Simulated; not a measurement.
**ClCu (SMILES [Cl][Cu]) at HSE06-D3(BJ)/cc-pVQZ**

What is the energy change on altering one bond length of ClCu at HSE06-D3(BJ)/cc-pVQZ? 

Program for the calculation: unnamed code.

## Step 1: The system as given

The species is ClCu (2 atoms), typed as a singlet with charge 0. As SMILES, `[Cl][Cu]`. The shape is that of a PBE0-D4/def2-TZVP optimisation.

Bond lengths: Cl1–Cu2 2.076 Å.

## Step 2: Energy and gradient at HSE06-D3(BJ)/cc-pVQZ

The input, molecule.yaml:

```yaml
crystal:
  periodic: [false, false, false]
  atoms:
    - {symbol: Cl, position_ang: [0.898300, -0.345200, 0.446400]}
    - {symbol: Cu, position_ang: [-0.868800, 0.285000, -0.442400]}
basis:
  gaussian:
    orbitals: cc-pVQZ
hamiltonian:
  xc: {name: HSE06}
  dispersion: d3bj
scf:
  omitted_lower_state_checks: [stability, starts]
output: {forces: true, orbitals: {seedname: orbitals}}
```

The run is started by

```bash
$ dft run molecule.yaml --threads 1 --pin off --max-ram 2610MiB --events-out events.jsonl --progress --plain --runs-dir runs
```

What it wrote:

```text
Warning: RAYON_NUM_THREADS=1 ignored (pool sized by the plan → 1); use --threads N
Functional definition: HSE06
  name "HSE06"
  parameter a = 0.25
  parameter omega = 0.11/bohr
  exchange = pbe_x - a*pbe_x_sr(omega) + a*exact_x_sr(omega)
  correlation = pbe_c
these checks for a lower state are left out or cut short: stability, starts
1033 factors; their error is unknown
35 factors; integrals over basis functions are off by at most 4.9e-5 eV
mean field evaluation 1: about -57151.7453 eV, gradient 6.5e1 eV
mean field evaluation 2: about -57042.9923 eV, gradient 3.6e2 eV
mean field evaluation 4: about -57154.7542 eV, gradient 1.8e1 eV
mean field evaluation 8: about -57155.3300 eV, gradient 4.6e-2 eV
mean field evaluation 16: about -57155.4307 eV, gradient 9.5e-6 eV
mean field -57155.43065758 eV, -2100.4233353239 hartree, gradient 9.7e-7 eV, S^2 0.000000; 0 other end points of the search recorded, 0 dependent functions left out
the calculation of the forces begins
reference -57155.43069786 eV, -2100.4233368041 hartree; 23, 23 occupied and 140, 140 virtual orbitals, 1033 factors
Total energy: -57155.45335384 eV, -2100.4241693960 hartree
Atom 0 at     0.898300    -0.345200     0.446400 Å, force    -0.016904     0.006028    -0.008502 eV/Å
Atom 1 at    -0.868800     0.285000    -0.442400 Å, force     0.016904    -0.006028     0.008502 eV/Å
Dipole moment:    -0.914495     0.326136    -0.459965 e Å
Checks for a lower state left out: stability, starts
```

It took 4.8 s on 1 thread of Arm Neoverse V2, shared host; peak memory 0.34 GiB.

## Step 3: The distorted shape at the same level

Edit molecule.yaml of step 2 so:

```diff
@@ -3,3 +3,3 @@
   atoms:
-    - {symbol: Cl, position_ang: [0.898300, -0.345200, 0.446400]}
+    - {symbol: Cl, position_ang: [1.251724, -0.471241, 0.624162]}
     - {symbol: Cu, position_ang: [-0.868800, 0.285000, -0.442400]}
```

The run is started by

```bash
$ dft run molecule.yaml --threads 1 --pin off --max-ram 2610MiB --events-out events.jsonl --progress --plain --runs-dir runs
```

What it wrote (excerpt; [...] marks lines left out):

```text
Warning: RAYON_NUM_THREADS=1 ignored (pool sized by the plan → 1); use --threads N
[... 2 set-up lines as earlier in the session ...]
[...]
1033 factors; their error is unknown
35 factors; integrals over basis functions are off by at most 6.2e-5 eV
[...]
mean field -57154.78230670 eV, -2100.3995088685 hartree, gradient 2.2e-6 eV, S^2 0.000000; 0 other end points of the search recorded, 0 dependent functions left out
[...]
reference -57154.78234808 eV, -2100.3995103889 hartree; 23, 23 occupied and 140, 140 virtual orbitals, 1033 factors
Total energy: -57154.80535849 eV, -2100.4003560061 hartree
Atom 0 at     1.251724    -0.471241     0.624162 Å, force    -1.942870     0.692884    -0.977207 eV/Å
Atom 1 at    -0.868800     0.285000    -0.442400 Å, force     1.942870    -0.692884     0.977207 eV/Å
Dipole moment:    -1.164712     0.415370    -0.585816 e Å
Checks for a lower state left out: stability, starts
```

Run time: 4.8 s. Hardware: 1 thread of Arm Neoverse V2, shared host; peak memory 0.33 GiB.

## Step 4: What came out

At HSE06-D3(BJ)/cc-pVQZ:

```
                                                           quantity           value
                                          first shape: total energy  -2100.42417 Eh
                                         first shape: dipole moment          5.16 D
                                           first shape: HOMO energy        -7.09 eV
                                           first shape: LUMO energy        -3.30 eV
                                         first shape: HOMO–LUMO gap         3.78 eV
                                     first shape: dispersion energy    -2.19 kJ/mol
                              first shape: largest force on an atom      0.020 eV/Å
                                      distorted shape: total energy  -2100.40036 Eh
                                     distorted shape: dipole moment          6.57 D
                                       distorted shape: HOMO energy        -6.92 eV
                                       distorted shape: LUMO energy        -3.92 eV
                                     distorted shape: HOMO–LUMO gap         3.00 eV
                                 distorted shape: dispersion energy    -2.22 kJ/mol
                          distorted shape: largest force on an atom      2.282 eV/Å
energy change with the Cl1–Cu2 bond stretched from 2.076 to 2.491 Å        0.648 eV
```

In words: With the Cl1–Cu2 bond stretched from 2.076 to 2.491 Å the energy rises by 0.65 eV (62.5 kJ/mol). The first shape isn't relaxed at this level, so the change isn't measured from a minimum.
